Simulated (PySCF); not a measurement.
# CaH⁻: changing the method

What do other methods print for CaH⁻?

Program: PySCF 2.14.0. Level of theory: each script names its method and basis. These are calculated values, not measurements.

1 further run of the same task is left out (it didn't finish).

## 1. The system as given

CaH⁻: 2 atoms, charge -1, spin multiplicity 1.

Bond lengths: Ca1–H2 2.010 Å.

## 2. The run that the others are compared with

File input.py:

```python
from pyscf import gto, scf, mp

mol = gto.M(
    atom='Ca 0 0 0; H 0 0 2.01',
    basis='3-21g',
    charge=-1,
    spin=0,
    symmetry=True,
    verbose=4,
)
mf = scf.RHF(mol)
mf.kernel()
mp.MP2(mf, frozen=5).kernel()
mf.dip_moment()
print('orbital energies (hartree):', mf.mo_energy[..., max(0, mol.nelec[1]-3):mol.nelec[0]+3].round(4))
```

Launch:

```console
OMP_NUM_THREADS=1 python input.py
```

Log, cut to the lines that bear on the results:

```text
[lines on the frontier levels of each cycle are left out]
PySCF version 2.14.0

[INPUT] verbose = 4
[INPUT] num. atoms = 2
[INPUT] num. electrons = 22
[INPUT] charge = -1
[INPUT] spin (= nelec alpha-beta = 2S) = 0
[INPUT] symmetry True subgroup None
[INPUT] Mole.unit = angstrom
[INPUT] Symbol           X                Y                Z      unit          X                Y                Z       unit  Magmom
[INPUT]  1 Ca     0.000000000000   0.000000000000   0.000000000000 AA    0.000000000000   0.000000000000   0.000000000000 Bohr   0.0
[INPUT]  2 H      0.000000000000   0.000000000000   2.010000000000 AA    0.000000000000   0.000000000000   3.798349510376 Bohr   0.0

nuclear repulsion = 5.26544488477612
point group symmetry = Coov
symmetry origin: [0.         0.         0.18087379]
symmetry axis x: [1. 0. 0.]
symmetry axis y: [0. 1. 0.]
symmetry axis z: [0. 0. 1.]
num. orbitals of irrep A1 = 11
num. orbitals of irrep E1x = 4
num. orbitals of irrep E1y = 4
number of shells = 11
number of NR pGTOs = 42
number of NR cGTOs = 19
basis = 3-21g
ecp = {}

******** <class 'pyscf.scf.hf_symm.SymAdaptedRHF'> ********
method = SymAdaptedRHF
initial guess = minao
damping factor = 0
level_shift factor = 0
DIIS = <class 'pyscf.scf.diis.CDIIS'>
diis_start_cycle = 1
diis_space = 8
diis_damp = 0
SCF conv_tol = 1e-09
SCF conv_tol_grad = None
SCF max_cycles = 50
direct_scf = True
direct_scf_tol = 1e-13
Freeze 0 electrons in irreps []
    22 free electrons in irreps A1 E1x E1y
Set gradient conv threshold to 3.16228e-05
Initial guess from minao.
init E= -673.342710745481
cycle= 1 E= -673.900516804003  delta_E= -0.558  |g|= 0.162  |ddm|= 1.16
cycle= 2 E= -673.92991032624  delta_E= -0.0294  |g|= 0.0306  |ddm|= 0.975
cycle= 3 E= -673.931897568794  delta_E= -0.00199  |g|= 0.00988  |ddm|= 0.281
cycle= 4 E= -673.932130680134  delta_E= -0.000233  |g|= 0.00129  |ddm|= 0.123
cycle= 5 E= -673.932134469008  delta_E= -3.79e-06  |g|= 0.00018  |ddm|= 0.014
cycle= 6 E= -673.932134547085  delta_E= -7.81e-08  |g|= 1.25e-05  |ddm|= 0.00249
cycle= 7 E= -673.932134547366  delta_E= -2.81e-10  |g|= 2.6e-06  |ddm|= 0.00014
Extra cycle  E= -673.932134547382  delta_E= -1.61e-11  |g|= 1.03e-06  |ddm|= 3.17e-05
converged SCF energy = -673.932134547382

******** <class 'pyscf.mp.mp2.RMP2'> ********
nocc = 6, nmo = 14
frozen orbitals 5
E(RMP2) = -673.95332276176  E_corr = -0.0211882143776906
E(SCS-RMP2) = -673.956949168065  E_corr = -0.0248146206828146
E_corr(same-spin) = -0.000705272965862494
E_corr(oppo-spin) = -0.0204829414118281

WARN: System has nonzero charge -1; the dipole moment is origin-dependent.
Location of origin: [0. 0. 0.]

Dipole moment(X, Y, Z, Debye):  0.00000,  0.00000,  3.96152
orbital energies (hartree): [-1.1657 -0.1847 -0.0071  0.1453  0.1453  0.1953]
```

It took 0.64 s on 1 thread of Arm Neoverse V2, shared host; peak memory 0.11 GiB.

Base result: E(SCF) = -673.932135 Eh, 7 cycles, E(MP2) − E(SCF) = -0.02119 Eh.

The bond length is a typed value, not an optimised one. The dipole of an ion depends on the origin.

## 3. Geometry optimisation

Run 1 changes step after the SCF: mp2 → optimize.

File input.py:

```python
from pyscf import gto, scf
from pyscf.geomopt.geometric_solver import optimize

mol = gto.M(
    atom='Ca 0 0 0; H 0 0 2.01',
    basis='3-21g',
    charge=-1,
    spin=0,
    symmetry=True,
    verbose=4,
)
mf = scf.RHF(mol)
mf.kernel()
mol_eq = optimize(mf, maxsteps=30)
print('optimised geometry (angstrom)')
print(mol_eq.tostring('raw'))
print('orbital energies (hartree):', mf.mo_energy[..., max(0, mol.nelec[1]-3):mol.nelec[0]+3].round(4))
```

Launch:

```console
OMP_NUM_THREADS=1 python input.py
```

Log:

```text
[... 46 set-up lines left out, the same as in an earlier log ...]
init E= -673.342710745481
HOMO (A1) = -0.100634450363766  LUMO (E1y) = 0.0217618474814408  gap/eV = 3.33057
cycle= 1 E= -673.900516804003  delta_E= -0.558  |g|= 0.162  |ddm|= 1.16
HOMO (A1) = 0.00956187902280425  LUMO (E1y) = 0.158423394060205  gap/eV = 4.05073
cycle= 2 E= -673.92991032624  delta_E= -0.0294  |g|= 0.0306  |ddm|= 0.975
HOMO (A1) = -0.00510209187558153  LUMO (E1y) = 0.148340728701709  gap/eV = 4.17539
cycle= 3 E= -673.931897568794  delta_E= -0.00199  |g|= 0.00988  |ddm|= 0.281
HOMO (A1) = -0.00733184260672037  LUMO (E1y) = 0.145248632430804  gap/eV = 4.15193
cycle= 4 E= -673.932130680134  delta_E= -0.000233  |g|= 0.00129  |ddm|= 0.123
HOMO (A1) = -0.0070407187071504  LUMO (E1y) = 0.14526451585747  gap/eV = 4.14444
cycle= 5 E= -673.932134469008  delta_E= -3.79e-06  |g|= 0.00018  |ddm|= 0.014
HOMO (A1) = -0.0070655562595181  LUMO (E1y) = 0.145254863742988  gap/eV = 4.14485
cycle= 6 E= -673.932134547085  delta_E= -7.81e-08  |g|= 1.25e-05  |ddm|= 0.00249
HOMO (A1) = -0.00706470239334811  LUMO (E1y) = 0.14525051917835  gap/eV = 4.14471
cycle= 7 E= -673.932134547366  delta_E= -2.81e-10  |g|= 2.6e-06  |ddm|= 0.00014
HOMO (A1) = -0.00706566610465931  LUMO (E1y) = 0.145250088438007  gap/eV = 4.14472
Extra cycle  E= -673.932134547382  delta_E= -1.61e-11  |g|= 1.03e-06  |ddm|= 3.17e-05
converged SCF energy = -673.932134547382
Create scanner for <class 'pyscf.grad.rhf.Gradients'>
Create scanner for <class 'pyscf.scf.hf_symm.SymAdaptedRHF'>
input.py

Current date and time:

#|     Arguments passed to driver run_optimizer():      |#
logIni                    <dir>
maxiter                   30
----------------------------------------------------------
Custom engine selected.
Bonds will be generated from interatomic distances less than 1.20 times sum of covalent radii
6 internal coordinates being used (instead of 6 Cartesians)
Internal coordinate system (atoms numbered from 1):
Distance 1-2
Translation-X 1-2
Translation-Y 1-2
Translation-Z 1-2
Rotation-A 1-2
Rotation-B 1-2
Rotation-C 1-2
> ===== Optimization Info: ====
> Job type: Energy minimization
> Maximum number of optimization cycles: 30
> Initial / maximum trust radius (Angstrom): 0.100 / 0.300
> Convergence Criteria:
> Will converge when all 5 criteria are reached:
>  |Delta-E| < 1.00e-06
>  RMS-Grad  < 3.00e-04
>  Max-Grad  < 4.50e-04
>  RMS-Disp  < 1.20e-03
>  Max-Disp  < 1.80e-03
> === End Optimization Info ===

Geometry optimization cycle 1
Cartesian coordinates (Angstrom)
 Atom        New coordinates             dX        dY        dZ
  Ca   0.000000   0.000000   0.000000    0.000000  0.000000  0.000000
   H   0.000000   0.000000   2.010000    0.000000  0.000000  0.000000

WARN: Mole.unit (angstrom) is changed to Bohr

New geometry
   1 Ca     0.000000000000   0.000000000000   0.000000000000 AA    0.000000000000   0.000000000000   0.000000000000 Bohr
   2 H      0.000000000000   0.000000000000   2.010000000000 AA    0.000000000000   0.000000000000   3.798349510376 Bohr

******** <class 'pyscf.scf.hf.SymAdaptedRHF_Scanner'> ********
method = SymAdaptedRHF_Scanner
initial guess = minao
damping factor = 0
level_shift factor = 0
DIIS = <class 'pyscf.scf.diis.CDIIS'>
diis_start_cycle = 1
diis_space = 8
diis_damp = 0
SCF conv_tol = 1e-09
SCF conv_tol_grad = None
SCF max_cycles = 50
direct_scf = True
direct_scf_tol = 1e-13
Freeze 0 electrons in irreps []
    22 free electrons in irreps A1 E1x E1y
Set gradient conv threshold to 3.16228e-05
init E= -673.932134547382
HOMO (A1) = -0.00706585028476003  LUMO (E1y) = 0.145249907554473  gap/eV = 4.14472
cycle= 1 E= -673.932134547384  delta_E= -2.16e-12  |g|= 4.69e-07  |ddm|= 1.4e-05
HOMO (A1) = -0.00706591148471625  LUMO (E1y) = 0.145249844382843  gap/eV = 4.14472
Extra cycle  E= -673.932134547385  delta_E= -9.09e-13  |g|= 2.3e-07  |ddm|= 6.62e-06
converged SCF energy = -673.932134547385

******** <class 'pyscf.grad.rhf.Gradients_Scanner'> for <class 'pyscf.scf.hf.SymAdaptedRHF_Scanner'> ********
unit = Eh/Bohr
--------------- SymAdaptedRHF_Scanner gradients ---------------
         x                y                z
0 Ca     0.0000000000     0.0000000000     0.0296916082
1 H     0.0000000000     0.0000000000    -0.0296916082
----------------------------------------------
cycle 1: E = -673.932134547  dE = -673.932  norm(grad) = 0.0419903
Step    0 : Gradient = 2.969e-02/2.969e-02 (rms/max) Energy = -673.9321345474
Hessian Eigenvalues: 5.00000e-02 5.00000e-02 5.00000e-02 ... 5.00000e-02 5.00000e-02 5.60977e-02

Geometry optimization cycle 2
Cartesian coordinates (Angstrom)
 Atom        New coordinates             dX        dY        dZ
  Ca   0.000000   0.000000  -0.100000    0.000000  0.000000 -0.100000
   H   0.000000   0.000000   2.110000    0.000000  0.000000  0.100000
New geometry
   1 Ca     0.000000000000   0.000000000000  -0.100000000003 AA    0.000000000000   0.000000000000  -0.188972612463 Bohr
   2 H      0.000000000000   0.000000000000   2.110000000003 AA    0.000000000000   0.000000000000   3.987322122838 Bohr

******** <class 'pyscf.scf.hf.SymAdaptedRHF_Scanner'> ********
method = SymAdaptedRHF_Scanner
initial guess = minao
damping factor = 0
level_shift factor = 0
DIIS = <class 'pyscf.scf.diis.CDIIS'>
diis_start_cycle = 1
diis_space = 8
diis_damp = 0
SCF conv_tol = 1e-09
SCF conv_tol_grad = None
SCF max_cycles = 50
direct_scf = True
direct_scf_tol = 1e-13
Freeze 0 electrons in irreps []
    22 free electrons in irreps A1 E1x E1y
Set gradient conv threshold to 3.16228e-05
init E= -673.940526039857
HOMO (A1) = -0.0106263007464529  LUMO (E1y) = 0.14543971522971  gap/eV = 4.24677
cycle= 1 E= -673.938059792887  delta_E= 0.00247  |g|= 0.00684  |ddm|= 0.13
HOMO (A1) = -0.0111825993954513  LUMO (E1y) = 0.144212244343127  gap/eV = 4.22851
cycle= 2 E= -673.938116269195  delta_E= -5.65e-05  |g|= 0.00177  |ddm|= 0.0456
HOMO (A1) = -0.0107254361350333  LUMO (E1y) = 0.144592580645347  gap/eV = 4.22642
cycle= 3 E= -673.938122753127  delta_E= -6.48e-06  |g|= 0.000567  |ddm|= 0.0209
HOMO (A1) = -0.0106842334806065  LUMO (E1y) = 0.144684913291204  gap/eV = 4.22781
cycle= 4 E= -673.938123669721  delta_E= -9.17e-07  |g|= 0.000122  |ddm|= 0.0101
HOMO (A1) = -0.0106930538997343  LUMO (E1y) = 0.144692241796787  gap/eV = 4.22825
cycle= 5 E= -673.938123716939  delta_E= -4.72e-08  |g|= 1.24e-05  |ddm|= 0.00261
HOMO (A1) = -0.0106931538789885  LUMO (E1y) = 0.144692119884514  gap/eV = 4.22825
cycle= 6 E= -673.938123717442  delta_E= -5.03e-10  |g|= 2.73e-06  |ddm|= 0.000206
HOMO (A1) = -0.0106929155304665  LUMO (E1y) = 0.144692135161076  gap/eV = 4.22824
Extra cycle  E= -673.938123717464  delta_E= -2.27e-11  |g|= 1.23e-06  |ddm|= 2.65e-05
converged SCF energy = -673.938123717464

******** <class 'pyscf.grad.rhf.Gradients_Scanner'> for <class 'pyscf.scf.hf.SymAdaptedRHF_Scanner'> ********
unit = Eh/Bohr
--------------- SymAdaptedRHF_Scanner gradients ---------------
         x                y                z
0 Ca     0.0000000000     0.0000000000     0.0044997849
1 H     0.0000000000     0.0000000000    -0.0044997849
----------------------------------------------
cycle 2: E = -673.938123717  dE = -0.00598917  norm(grad) = 0.00636366
Step    1 : Displace = 1.000e-01/1.000e-01 (rms/max) Trust = 1.000e-01 (=) Grad = 4.500e-03/4.500e-03 (rms/max) E (change) = -673.9381237175 (-5.989e-03) Quality = 0.830
Hessian Eigenvalues: 5.00000e-02 5.00000e-02 5.00000e-02 ... 5.00000e-02 5.00000e-02 6.66547e-02

Geometry optimization cycle 3
Cartesian coordinates (Angstrom)
 Atom        New coordinates             dX        dY        dZ
  Ca   0.000000   0.000000  -0.117862    0.000000  0.000000 -0.017862
   H   0.000000   0.000000   2.127862    0.000000  0.000000  0.017862
New geometry
   1 Ca     0.000000000000   0.000000000000  -0.117862085279 AA    0.000000000000   0.000000000000  -0.222727061648 Bohr
   2 H      0.000000000000   0.000000000000   2.127862085279 AA    0.000000000000   0.000000000000   4.021076572024 Bohr

******** <class 'pyscf.scf.hf.SymAdaptedRHF_Scanner'> ********
method = SymAdaptedRHF_Scanner
initial guess = minao
damping factor = 0
level_shift factor = 0
DIIS = <class 'pyscf.scf.diis.CDIIS'>
diis_start_cycle = 1
diis_space = 8
diis_damp = 0
SCF conv_tol = 1e-09
SCF conv_tol_grad = None
SCF max_cycles = 50
direct_scf = True
direct_scf_tol = 1e-13
Freeze 0 electrons in irreps []
    22 free electrons in irreps A1 E1x E1y
Set gradient conv threshold to 3.16228e-05
init E= -673.937479088653
HOMO (A1) = -0.0117411268287408  LUMO (E1y) = 0.144344087242055  gap/eV = 4.24730
cycle= 1 E= -673.938318474887  delta_E= -0.000839  |g|= 0.00124  |ddm|= 0.0216
HOMO (A1) = -0.011415177589944  LUMO (E1y) = 0.144523260861464  gap/eV = 4.24330
cycle= 2 E= -673.938320464386  delta_E= -1.99e-06  |g|= 0.000336  |ddm|= 0.00688
HOMO (A1) = -0.0113730937429561  LUMO (E1y) = 0.144554844138672  gap/eV = 4.24302
cycle= 3 E= -673.938320703231  delta_E= -2.39e-07  |g|= 0.000119  |ddm|= 0.00365
HOMO (A1) = -0.0113710265783791  LUMO (E1y) = 0.144568209597738  gap/eV = 4.24332
cycle= 4 E= -673.938320744202  delta_E= -4.1e-08  |g|= 2.25e-05  |ddm|= 0.00213
HOMO (A1) = -0.0113723754037174  LUMO (E1y) = 0.144570031154409  gap/eV = 4.24341
cycle= 5 E= -673.938320745778  delta_E= -1.58e-09  |g|= 2.1e-06  |ddm|= 0.000485
HOMO (A1) = -0.0113721329130403  LUMO (E1y) = 0.144570198051188  gap/eV = 4.24341
cycle= 6 E= -673.938320745792  delta_E= -1.41e-11  |g|= 4.53e-07  |ddm|= 3.31e-05
HOMO (A1) = -0.0113720784807723  LUMO (E1y) = 0.14457020941317  gap/eV = 4.24341
Extra cycle  E= -673.938320745793  delta_E= -1.25e-12  |g|= 2.01e-07  |ddm|= 4.37e-06
converged SCF energy = -673.938320745793

******** <class 'pyscf.grad.rhf.Gradients_Scanner'> for <class 'pyscf.scf.hf.SymAdaptedRHF_Scanner'> ********
unit = Eh/Bohr
--------------- SymAdaptedRHF_Scanner gradients ---------------
         x                y                z
0 Ca     0.0000000000     0.0000000000     0.0013943193
1 H     0.0000000000     0.0000000000    -0.0013943193
----------------------------------------------
cycle 3: E = -673.938320746  dE = -0.000197028  norm(grad) = 0.00197187
Step    2 : Displace = 1.786e-02/1.786e-02 (rms/max) Trust = 1.414e-01 (+) Grad = 1.394e-03/1.394e-03 (rms/max) E (change) = -673.9383207458 (-1.970e-04) Quality = 1.297
Hessian Eigenvalues: 4.60008e-02 5.00000e-02 5.00000e-02 ... 5.00000e-02 5.00000e-02 5.00000e-02

Geometry optimization cycle 4
Cartesian coordinates (Angstrom)
 Atom        New coordinates             dX        dY        dZ
  Ca   0.000000   0.000000  -0.125882    0.000000  0.000000 -0.008020
   H   0.000000   0.000000   2.135882    0.000000  0.000000  0.008020
New geometry
   1 Ca     0.000000000000   0.000000000000  -0.125881961215 AA    0.000000000000   0.000000000000  -0.237882430720 Bohr
   2 H      0.000000000000   0.000000000000   2.135881961215 AA    0.000000000000   0.000000000000   4.036231941094 Bohr

******** <class 'pyscf.scf.hf.SymAdaptedRHF_Scanner'> ********
method = SymAdaptedRHF_Scanner
initial guess = minao
damping factor = 0
level_shift factor = 0
DIIS = <class 'pyscf.scf.diis.CDIIS'>
diis_start_cycle = 1
diis_space = 8
diis_damp = 0
SCF conv_tol = 1e-09
SCF conv_tol_grad = None
SCF max_cycles = 50
direct_scf = True
direct_scf_tol = 1e-13
Freeze 0 electrons in irreps []
    22 free electrons in irreps A1 E1x E1y
Set gradient conv threshold to 3.16228e-05
init E= -673.937913896067
HOMO (A1) = -0.0118707567672478  LUMO (E1y) = 0.144387509937537  gap/eV = 4.25200
cycle= 1 E= -673.938342878483  delta_E= -0.000429  |g|= 0.000562  |ddm|= 0.00961
HOMO (A1) = -0.0116966602625532  LUMO (E1y) = 0.144494684918139  gap/eV = 4.25018
cycle= 2 E= -673.938343292545  delta_E= -4.14e-07  |g|= 0.000153  |ddm|= 0.00304
HOMO (A1) = -0.0116804747926331  LUMO (E1y) = 0.144506520272758  gap/eV = 4.25006
cycle= 3 E= -673.938343342067  delta_E= -4.95e-08  |g|= 5.49e-05  |ddm|= 0.00163
HOMO (A1) = -0.0116800729441153  LUMO (E1y) = 0.144512236959833  gap/eV = 4.25021
cycle= 4 E= -673.938343350829  delta_E= -8.76e-09  |g|= 1.01e-05  |ddm|= 0.00098
HOMO (A1) = -0.0116806317709655  LUMO (E1y) = 0.144513126503982  gap/eV = 4.25025
cycle= 5 E= -673.938343351145  delta_E= -3.17e-10  |g|= 9.39e-07  |ddm|= 0.000217
HOMO (A1) = -0.0116805247463654  LUMO (E1y) = 0.144513187221031  gap/eV = 4.25025
Extra cycle  E= -673.938343351148  delta_E= -2.39e-12  |g|= 3.92e-07  |ddm|= 9.31e-06
converged SCF energy = -673.938343351148

******** <class 'pyscf.grad.rhf.Gradients_Scanner'> for <class 'pyscf.scf.hf.SymAdaptedRHF_Scanner'> ********
unit = Eh/Bohr
--------------- SymAdaptedRHF_Scanner gradients ---------------
         x                y                z
0 Ca     0.0000000000     0.0000000000     0.0001079553
1 H     0.0000000000     0.0000000000    -0.0001079553
----------------------------------------------
cycle 4: E = -673.938343351  dE = -2.26054e-05  norm(grad) = 0.000152672
Step    3 : Displace = 8.020e-03/8.020e-03 (rms/max) Trust = 2.000e-01 (+) Grad = 1.080e-04/1.080e-04 (rms/max) E (change) = -673.9383433511 (-2.261e-05) Quality = 1.070
Hessian Eigenvalues: 4.24392e-02 5.00000e-02 5.00000e-02 ... 5.00000e-02 5.00000e-02 5.00000e-02

Geometry optimization cycle 5
Cartesian coordinates (Angstrom)
 Atom        New coordinates             dX        dY        dZ
  Ca   0.000000   0.000000  -0.126555    0.000000  0.000000 -0.000673
   H   0.000000   0.000000   2.136555    0.000000  0.000000  0.000673
New geometry
   1 Ca     0.000000000000   0.000000000000  -0.126555011989 AA    0.000000000000   0.000000000000  -0.239154312350 Bohr
   2 H      0.000000000000   0.000000000000   2.136555011988 AA    0.000000000000   0.000000000000   4.037503822724 Bohr

******** <class 'pyscf.scf.hf.SymAdaptedRHF_Scanner'> ********
method = SymAdaptedRHF_Scanner
initial guess = minao
damping factor = 0
level_shift factor = 0
DIIS = <class 'pyscf.scf.diis.CDIIS'>
diis_start_cycle = 1
diis_space = 8
diis_damp = 0
SCF conv_tol = 1e-09
SCF conv_tol_grad = None
SCF max_cycles = 50
direct_scf = True
direct_scf_tol = 1e-13
Freeze 0 electrons in irreps []
    22 free electrons in irreps A1 E1x E1y
Set gradient conv threshold to 3.16228e-05
init E= -673.938305092839
HOMO (A1) = -0.0117231680345444  LUMO (E1y) = 0.144497120288387  gap/eV = 4.25097
cycle= 1 E= -673.9383434887  delta_E= -3.84e-05  |g|= 4.74e-05  |ddm|= 0.000806
HOMO (A1) = -0.0117077184455967  LUMO (E1y) = 0.144506894484855  gap/eV = 4.25082
cycle= 2 E= -673.938343491661  delta_E= -2.96e-09  |g|= 1.29e-05  |ddm|= 0.000255
HOMO (A1) = -0.0117064413503307  LUMO (E1y) = 0.144507816908496  gap/eV = 4.25081
cycle= 3 E= -673.938343492017  delta_E= -3.56e-10  |g|= 4.68e-06  |ddm|= 0.000138
HOMO (A1) = -0.0117064526306714  LUMO (E1y) = 0.144508105961022  gap/eV = 4.25081
Extra cycle  E= -673.938343492067  delta_E= -5.06e-11  |g|= 2.22e-06  |ddm|= 5.16e-05
converged SCF energy = -673.938343492067

******** <class 'pyscf.grad.rhf.Gradients_Scanner'> for <class 'pyscf.scf.hf.SymAdaptedRHF_Scanner'> ********
unit = Eh/Bohr
--------------- SymAdaptedRHF_Scanner gradients ---------------
         x                y                z
0 Ca     0.0000000000     0.0000000000     0.0000026490
1 H     0.0000000000     0.0000000000    -0.0000026490
----------------------------------------------
cycle 5: E = -673.938343492  dE = -1.4092e-07  norm(grad) = 3.7463e-06
Step    4 : Displace = 6.731e-04/6.731e-04 (rms/max) Trust = 2.828e-01 (+) Grad = 2.649e-06/2.649e-06 (rms/max) E (change) = -673.9383434921 (-1.409e-07) Quality = 1.026
Hessian Eigenvalues: 4.24392e-02 5.00000e-02 5.00000e-02 ... 5.00000e-02 5.00000e-02 5.00000e-02
Converged! =D

    #| If this code has benefited your research, please support us by citing: |#
    #| Wang, L.-P.; Song, C.C. (2016) "Geometry optimization made simple with |#
    #| translation and rotation coordinates", J. Chem, Phys. 144, 214108.     |#
    #|                                     |#
optimised geometry (angstrom)
Ca          0.00000000        0.00000000       -0.12655501
H           0.00000000        0.00000000        2.13655501
orbital energies (hartree): [-1.1657 -0.1847 -0.0071  0.1453  0.1453  0.1953]
```

Run time: 1 s. Hardware: 1 thread of Arm Neoverse V2, shared host.

Outcome: at the starting geometry E(SCF) = -673.932135 Eh (no change), 7 cycles, optimised bond 2.263 Å in 5 steps; the optimisation lowers the energy by 0.169 eV.

Relaxation path:

```tsv
step	energy from step 1 (hartree)
1	0.000000
2	-0.005989
3	-0.006186
4	-0.006209
5	-0.006209
```

The bond:

```tsv
bond	before (Å)	after (Å)	change (Å)
Ca1–H2	2.010	2.263	+0.253
```

## 4. SCF alone

Run 2 changes step after the SCF: mp2 → none.

Changes to input.py since step 2:

```diff
@@ -1,2 +1,2 @@
-from pyscf import gto, scf, mp
+from pyscf import gto, scf
 
@@ -12,3 +12,2 @@
 mf.kernel()
-mp.MP2(mf, frozen=5).kernel()
 mf.dip_moment()
```

Launch:

```console
OMP_NUM_THREADS=1 python input.py
```

Log, cut to the lines that bear on the results:

```text
[lines on the frontier levels of each cycle are left out]
[... 46 set-up lines left out, the same as in an earlier log ...]
init E= -673.342710745481
cycle= 1 E= -673.900516804003  delta_E= -0.558  |g|= 0.162  |ddm|= 1.16
cycle= 2 E= -673.92991032624  delta_E= -0.0294  |g|= 0.0306  |ddm|= 0.975
cycle= 3 E= -673.931897568794  delta_E= -0.00199  |g|= 0.00988  |ddm|= 0.281
cycle= 4 E= -673.932130680134  delta_E= -0.000233  |g|= 0.00129  |ddm|= 0.123
cycle= 5 E= -673.932134469008  delta_E= -3.79e-06  |g|= 0.00018  |ddm|= 0.014
cycle= 6 E= -673.932134547085  delta_E= -7.81e-08  |g|= 1.25e-05  |ddm|= 0.00249
cycle= 7 E= -673.932134547366  delta_E= -2.81e-10  |g|= 2.6e-06  |ddm|= 0.00014
Extra cycle  E= -673.932134547382  delta_E= -1.61e-11  |g|= 1.03e-06  |ddm|= 3.17e-05
converged SCF energy = -673.932134547382

WARN: System has nonzero charge -1; the dipole moment is origin-dependent.
Location of origin: [0. 0. 0.]

Dipole moment(X, Y, Z, Debye):  0.00000,  0.00000,  3.96152
orbital energies (hartree): [-1.1657 -0.1847 -0.0071  0.1453  0.1453  0.1953]
```

It took 0.5 s on 1 thread of Arm Neoverse V2, shared host.

Result: E(SCF) = -673.932135 Eh (no change), 7 cycles.

(Continued in part 2 of 2.)
